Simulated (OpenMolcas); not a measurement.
**Os⁵⁺ among point charges: CASSCF and CASPT2 levels and susceptibility**

How does a field of 6 point charges split the states of Os⁵⁺, and what χT follows?

Method: state-averaged CASSCF and CASPT2, spin-orbit coupling by RASSI with atomic mean-field integrals. Code: OpenMolcas 26.06.

## Step 1: Starting point

* Species: Os⁵⁺ (osmium, Z = 76, 71 electrons)
* Basis: ANO-RCC-VDZP [7s6p4d2f1g], 68 functions
* Scalar Hamiltonian: DKH2, point nucleus
* Inactive shells: 1s 2s 2p 3s 3p 3d 4s 4p 4d 4f 5s 5p
* Active space: 3 electrons in 5 orbitals (5d)
* Some configurations of this space: 5d³
* Orbitals: optimised for each spin and parity, averaged over all roots

Outer shells as boxes (Hund's rule):

5d3
```
5d [↑ ][↑ ][↑ ][  ][  ]
```

The ion sits among 6 point charges of -1.7 e arranged as a tetragonal octahedron (D4h), 2 Å from the ion, with the axial distance 2.180 Å.

Each step is its own input file, run in one work folder so that later steps find the files of earlier ones. Labels, J, g values, rates, χT and fits are worked out afterwards by a script from the matrices that RASSI stores. The input lists half of the charges; inversion (Group=XYZ) makes the rest.

## Step 2: One- and two-electron integrals

File a.inp:

```
&GATEWAY
Coord
1

Os 0.0 0.0 0.0
Basis=ANO-RCC-VDZP
Group=XYZ
NoMove
AngMom=0.0 0.0 0.0
AMFI
XField
3 Angstrom 0
2.000000 0.000000 0.000000 -1.700000
0.000000 2.000000 0.000000 -1.700000
0.000000 0.000000 2.180000 -1.700000
&SEWARD
```

Log:

```text
Basis set label: OS.ANO-RCC...7S6P4D2F1G.

      Electronic valence basis set:
      ------------------
      Associated Effective Charge  76.000000 au
      Associated Actual Charge     76.000000 au
      Nuclear Model: Point charge

      Shell  nPrim  nBasis  Cartesian Spherical Contaminant
         s      24       7        X
         p      21       6        X
         d      15       4                 X
         f      11       2                 X
         g       4       1                 X
                  Relativistic Douglas-Kroll-Hess integrals:
                    - DKH order of Hamiltonian: 2
                    - DKH order of Properties : 0
                  Atomic mean-field integrals
```

## Step 3: CASSCF: quartets of even parity, 10 roots

File a.inp:

```
&RASSCF
FileOrb=start.orb
Symmetry=1
Spin=4
nActEl=3 0 0
Inactive=15 19
Ras2=5 0
CIRoot=10 10 1
SDav=10
CIMx=300
Iter=120 100
PrWF=0.3
OrbListing=Nothing
MaxOrb=0
>>> COPY $Project.JobIph JOB001
```

start.orb holds the contracted functions of the basis, ordered by shell, or the orbitals of the step before.

Log, cut to the lines that bear on the results:

```text
[...]
      Number of active orbitals                  5
[...]
      Spin quantum number                      1.5
[...]
      Active orbitals                            5   0
[...]
      Number of CSFs                            10
      Number of root(s) required                10
[...]
      Convergence after  8 iterations
[...]
      Natural orbitals and occupation numbers for root  1
      sym 1:   1.000000   1.000000  -0.000000   1.000000   0.000000
      Natural orbitals and occupation numbers for root  2
      sym 1:   1.000000   0.974907   0.974907   0.025093   0.025093
      Natural orbitals and occupation numbers for root  3
      sym 1:   1.000000   0.025093   0.974907   0.974907   0.025093
::    RASSCF root number  1 Total energy: -17245.41910648
::    RASSCF root number  2 Total energy: -17245.39050494
::    RASSCF root number  3 Total energy: -17245.39050494
[...]
::    RASSCF root number  7 Total energy: -17245.36135985
::    RASSCF root number  8 Total energy: -17245.31805784
::    RASSCF root number  9 Total energy: -17245.30961652
::    RASSCF root number 10 Total energy: -17245.30961652
```

## Step 4: Reference wave functions, doublets of even parity, 40 roots

File a.inp:

```
&RASSCF
FileOrb=start.orb
Symmetry=1
Spin=2
nActEl=3 0 0
Inactive=15 19
Ras2=5 0
CIRoot=40 40 1
SDav=40
CIMx=300
Iter=120 100
PrWF=0.3
OrbListing=Nothing
MaxOrb=0
>>> COPY $Project.JobIph JOB002
```

Log, cut to the lines that bear on the results:

```text
[...]
      Number of active orbitals                  5
[...]
      Spin quantum number                      0.5
[...]
      Active orbitals                            5   0
[...]
      Number of CSFs                            40
      Number of root(s) required                40
[...]
      Convergence after  7 iterations
[...]
      Natural orbitals and occupation numbers for root  1
      sym 1:   0.908343   0.991323   0.020592   0.991323   0.088420
      Natural orbitals and occupation numbers for root  2
      sym 1:   0.987581   0.960719   0.050475   0.960719   0.040506
      Natural orbitals and occupation numbers for root  3
      sym 1:   0.524845   1.427521   0.021715   0.935510   0.090408
::    RASSCF root number  1 Total energy: -17245.34353122
::    RASSCF root number  2 Total energy: -17245.34208847
::    RASSCF root number  3 Total energy: -17245.34137173
[...]
::    RASSCF root number 27 Total energy: -17245.25497784
::    RASSCF root number 28 Total energy: -17245.24247994
::    RASSCF root number 29 Total energy: -17245.23965334
::    RASSCF root number 30 Total energy: -17245.23372595
```

## Step 5: RASSI: spin-orbit coupling between the states

File a.inp:

```
&RASSI
NrOfJobIphs=2 10 40
1 2 3 4 5 6 7 8 9 10
1 2 3 4 5 6 7 8 9 10 11 12 13 14 15 16 17 18 19 20 21 22 23 24 25 26 27
28 29 30 31 32 33 34 35 36 37 38 39 40
IphNames
JOB001
JOB002
EJob
SpinOrbit
DIPRint=1.0
SOCoupling=1000.0
Subsets=2
Property=9
'ANGMOM' 1 'ANGMOM' 2 'ANGMOM' 3 'MLTPL  1' 1 'MLTPL  1' 2 'MLTPL  1' 3
'AMFI' 1 'AMFI' 2 'AMFI' 3
SOProperty=3
'ANGMOM' 1 'ANGMOM' 2 'ANGMOM' 3
```

Log:

```text
SPIN-FREE ENERGIES:
  (Shifted by EMIN (a.u.) =     -17245.4191064784)

 SF State       Relative EMIN(au)   Rel lowest level(eV)    D:o, cm**(-1)      L_eff

     1             0.0000000000        0.0000000000              0.0000         3.0
     2             0.0286015343        0.7782873966           6277.3112         3.0
     3             0.0286015343        0.7782873966           6277.3112         3.0
     4             0.0366614054        0.9976076616           8046.2484         3.0
     5             0.0472151565        1.2847898599          10362.5291         2.6
     6             0.0577466288        1.5713658212          12673.9201         3.0
     7             0.0577466288        1.5713658212          12673.9201         3.0
    11             0.0755752576        2.0565075245          16586.8518         4.0
    12             0.0770180097        2.0957668099          16903.4993         4.0
    13             0.0777347472        2.1152702313          17060.8050         4.0
    14             0.0777347472        2.1152702313          17060.8050         4.0
    15             0.0797743222        2.1707698936          17508.4400         4.1
    16             0.0985514957        2.6817228138          21629.5532         3.9
    17             0.0986837150        2.6853206850          21658.5720         4.0
    18             0.1004613606        2.7336928852          22048.7201         3.5
    19             0.1004613606        2.7336928852          22048.7201         3.5
     8             0.1010486419        2.7496736245          22177.6134         1.7
    20             0.1052217399        2.8632294046          23093.5026         4.5
    21             0.1052217399        2.8632294046          23093.5026         4.5
     9             0.1094899569        2.9793735083          24030.2679         1.1
    10             0.1094899569        2.9793735083          24030.2679         1.1
    22             0.1106273915        3.0103246791          24279.9060         4.3
    23             0.1109794380        3.0199043530          24357.1712         4.7
    24             0.1174046516        3.1947433218          25767.3426         3.7
    25             0.1197260469        3.2579117067          26276.8300         3.6
    26             0.1197260469        3.2579117067          26276.8300         3.6
    27             0.1268023389        3.4504674220          27829.8966         3.8
    28             0.1283380496        3.4922562367          28166.9461         2.1
    29             0.1371451627        3.7319099930          30099.8840         3.9
    30             0.1371451627        3.7319099930          30099.8840         3.9
    31             0.1395281534        3.7967544752          30622.8900         3.2
    32             0.1425191520        3.8781436926          31279.3383         4.7
    33             0.1425191520        3.8781436926          31279.3383         4.7
    34             0.1539237513        4.1884786501          33782.3586         4.8
    35             0.1604388042        4.3657622711          35212.2474         3.4
    36             0.1604388042        4.3657622711          35212.2474         3.4
    37             0.1641286354        4.4661676924          36022.0718         3.8
    38             0.1766265380        4.8062529457          38765.0443         3.6
    39             0.1794531377        4.8831686432          39385.4112         3.0
    40             0.1853805243        5.0444610484          40686.3222         2.9
Eigenvalues of complex Hamiltonian:
   -----------------------------------
  (Shifted by EMIN (a.u.) =     -17245.4191064784)

 SO State       Relative EMIN(au)   Rel lowest level(eV)    D:o, cm**(-1)     J-value

     1            -0.0403209081        0.0000000000              0.0000         1.2
     2            -0.0403209081        0.0000000000              0.0000         1.2
     3            -0.0364523595        0.1052685694            849.0483         1.7
     4            -0.0364523595        0.1052685694            849.0483         1.7
     5            -0.0041677892        0.9837764837           7934.6925         1.8
     6            -0.0041677892        0.9837764837           7934.6925         1.8
     7            -0.0016328421        1.0527559064           8491.0490         2.4
     8            -0.0016328421        1.0527559064           8491.0490         2.4
     9             0.0070234577        1.2883058240          10390.8872         1.9
    10             0.0070234577        1.2883058240          10390.8872         1.9
    11             0.0189515001        1.6128843935          13008.7899         2.9
    12             0.0189515001        1.6128843935          13008.7899         2.9
    13             0.0223357067        1.7049733468          13751.5374         2.7
    14             0.0223357067        1.7049733468          13751.5374         2.7
    15             0.0276107554        1.8485147349          14909.2768         2.4
    16             0.0276107554        1.8485147349          14909.2768         2.4
    17             0.0293623718        1.8961786452          15293.7122         3.1
    18             0.0293623718        1.8961786452          15293.7122         3.1
    19             0.0370243237        2.1046709769          16975.3162         3.1
    20             0.0370243237        2.1046709769          16975.3162         3.1
    21             0.0380507496        2.1326014496          17200.5907         3.1
    22             0.0380507496        2.1326014496          17200.5907         3.1
    23             0.0390035656        2.1585288924          17409.7096         3.1
    24             0.0390035656        2.1585288924          17409.7096         3.1
    25             0.0436918669        2.2861040707          18438.6728         3.3
    26             0.0436918669        2.2861040707          18438.6728         3.3
    27             0.0531769136        2.5442053390          20520.3999         2.3
    28             0.0531769136        2.5442053390          20520.3999         2.3
    29             0.0569637351        2.6472500020          21351.5112         2.7
    30             0.0569637351        2.6472500020          21351.5112         2.7
    31             0.0612057284        2.7626805203          22282.5211         3.0
    32             0.0612057284        2.7626805203          22282.5211         3.0
    33             0.0623592827        2.7940703323          22535.6970         2.2
    34             0.0623592827        2.7940703323          22535.6970         2.2
    35             0.0771336817        3.1961022108          25778.3028         2.7
    36             0.0771336817        3.1961022108          25778.3028         2.7
    37             0.0800698086        3.2759982917          26422.7082         3.5
    38             0.0800698086        3.2759982917          26422.7082         3.5
    39             0.0842058779        3.3885464730          27330.4705         3.0
    40             0.0842058779        3.3885464730          27330.4705         3.0
    41             0.0860138539        3.4377440050          27727.2753         3.4
Weights of the five most important spin-orbit-free states for each spin-orbit state.

 SO State  Total energy (au)           Spin-free states, spin, and weights
 -------------------------------------------------------------------------------------------------------
    1        -0.040321       1 1.5  0.4051    2 1.5  0.1568    3 1.5  0.1568    4 1.5  0.0517   16 0.5  0.0382
    2        -0.040321       1 1.5  0.4051    2 1.5  0.1568    3 1.5  0.1568    4 1.5  0.0517   16 0.5  0.0382
    3        -0.036452       1 1.5  0.4788    4 1.5  0.1357    3 1.5  0.0677    2 1.5  0.0677    5 1.5  0.0453
    4        -0.036452       1 1.5  0.4788    4 1.5  0.1357    3 1.5  0.0677    2 1.5  0.0677    5 1.5  0.0453
    5        -0.004168       1 1.5  0.2125    3 1.5  0.1927    2 1.5  0.1927    4 1.5  0.1117    6 1.5  0.0902
    6        -0.004168       1 1.5  0.2125    3 1.5  0.1927    2 1.5  0.1927    4 1.5  0.1117    6 1.5  0.0902
    7        -0.001633       1 1.5  0.1954    5 1.5  0.1759    2 1.5  0.1646    3 1.5  0.1646    7 1.5  0.0679
    8        -0.001633       1 1.5  0.1954    5 1.5  0.1759    2 1.5  0.1646    3 1.5  0.1646    7 1.5  0.0679
    9         0.007023       4 1.5  0.2626    5 1.5  0.1620    3 1.5  0.1529    2 1.5  0.1529    7 1.5  0.0858
   10         0.007023       4 1.5  0.2626    5 1.5  0.1620    3 1.5  0.1529    2 1.5  0.1529    7 1.5  0.0858
   11         0.018952       1 1.5  0.2360    5 1.5  0.1833    3 1.5  0.1601    2 1.5  0.1601    4 1.5  0.0606
   12         0.018952       1 1.5  0.2360    5 1.5  0.1833    3 1.5  0.1601    2 1.5  0.1601    4 1.5  0.0606
```

These steps took 12 s in all on 1 thread, shared host.

Spin-free states, with their symmetry labels:

```
state  degeneracy  E (cm-1)  free-ion L (%)
  4B1           1         0         F (100)
   4E           2      6277          F (98)
  4B2           1      8046         F (100)
  4A2           1     10363          F (74)
   4E           2     12674          F (99)
  2A1           1     16587          G (71)
  2B1           1     16903          G (70)
   2E           2     17061          G (52)
  2A2           1     17508          G (51)
  2B2           1     21630          H (40)
  2A1           1     21659          G (99)
   2E           2     22049          G (65)
  4A2           1     22178          P (74)
   2E           2     23094          H (61)
   4E           2     24030          P (97)
  2B2           1     24280          G (63)
  2A2           1     24357          H (79)
  2B1           1     25767          D (48)
   2E           2     26277          H (45)
  2A1           1     27830          H (50)
  2A2           1     28167          P (72)
   2E           2     30100          H (51)
  2B2           1     30623          D (64)
   2E           2     31279          H (73)
```

With spin-orbit coupling:

```json
{"E (cm-1)": "0.0", "Degeneracy": "2", "Label": "E3/2", "2S+1": "4", "g": "0.73 1.20 1.20"}
{"E (cm-1)": "849.0", "Degeneracy": "2", "Label": "E1/2", "2S+1": "4", "g": "0.94 0.94 1.50"}
{"E (cm-1)": "7935", "Degeneracy": "2", "Label": "E3/2", "2S+1": "4", "g": "2.49 2.49 2.70"}
{"E (cm-1)": "8491", "Degeneracy": "2", "Label": "E1/2", "2S+1": "4", "g": "1.84 3.10 3.10"}
{"E (cm-1)": "10391", "Degeneracy": "2", "Label": "E3/2", "2S+1": "4", "g": "0.05 0.81 0.81"}
{"E (cm-1)": "13009", "Degeneracy": "2", "Label": "E3/2", "2S+1": "4", "g": "0.80 3.24 3.24"}
{"E (cm-1)": "13752", "Degeneracy": "2", "Label": "E1/2", "2S+1": "4", "g": "2.53 2.91 2.91"}
{"E (cm-1)": "14909", "Degeneracy": "2", "Label": "E1/2", "2S+1": "4", "g": "1.32 1.32 4.68"}
{"E (cm-1)": "15294", "Degeneracy": "2", "Label": "E3/2", "2S+1": "4", "g": "0.05 0.05 0.75"}
{"E (cm-1)": "16975", "Degeneracy": "2", "Label": "E1/2", "2S+1": "2", "g": "1.41 1.41 4.70"}
{"E (cm-1)": "17201", "Degeneracy": "2", "Label": "E3/2", "2S+1": "4", "g": "0.21 0.35 0.35"}
{"E (cm-1)": "17410", "Degeneracy": "2", "Label": "E1/2", "2S+1": "4", "g": "2.42 2.47 2.47"}
{"E (cm-1)": "18439", "Degeneracy": "2", "Label": "E3/2", "2S+1": "2", "g": "0.80 0.80 4.09"}
{"E (cm-1)": "20520", "Degeneracy": "2", "Label": "E1/2", "2S+1": "4", "g": "2.97 2.97 5.64"}
{"E (cm-1)": "21352", "Degeneracy": "2", "Label": "E1/2", "2S+1": "2", "g": "0.35 2.40 2.40"}
{"E (cm-1)": "22283", "Degeneracy": "2", "Label": "E3/2", "2S+1": "2", "g": "1.52 1.52 2.14"}
{"E (cm-1)": "22536", "Degeneracy": "2", "Label": "E1/2", "2S+1": "2", "g": "1.67 1.67 3.05"}
{"E (cm-1)": "25778", "Degeneracy": "2", "Label": "E1/2", "2S+1": "4", "g": "0.05 0.05 3.10"}
{"E (cm-1)": "26423", "Degeneracy": "2", "Label": "E3/2", "2S+1": "4", "g": "2.56 2.65 2.65"}
{"E (cm-1)": "27330", "Degeneracy": "2", "Label": "E1/2", "2S+1": "2", "g": "0.17 1.73 1.73"}
{"E (cm-1)": "27727", "Degeneracy": "2", "Label": "E3/2", "2S+1": "4", "g": "0.38 2.48 2.48"}
{"E (cm-1)": "28350", "Degeneracy": "2", "Label": "E1/2", "2S+1": "4", "g": "1.37 1.37 2.13"}
{"E (cm-1)": "29123", "Degeneracy": "2", "Label": "E3/2", "2S+1": "2", "g": "0.04 0.04 3.16"}
{"E (cm-1)": "30441", "Degeneracy": "2", "Label": "E1/2", "2S+1": "2", "g": "0.94 0.94 1.64"}
```

The table of states holds 24 of 37 computed; the rest, higher up, is left out. Principal g values are given for doublets only; a zero marks a field direction without first-order Zeeman splitting.

Powder χT (cm³ K/mol): 0.11 at 2 K, 0.11 at 5 K, 0.11 at 10 K, 0.11 at 20 K, 0.11 at 50 K, 0.12 at 100 K, 0.12 at 150 K, 0.13 at 200 K, 0.13 at 250 K, 0.13 at 300 K.

[end of part 1 of 2]
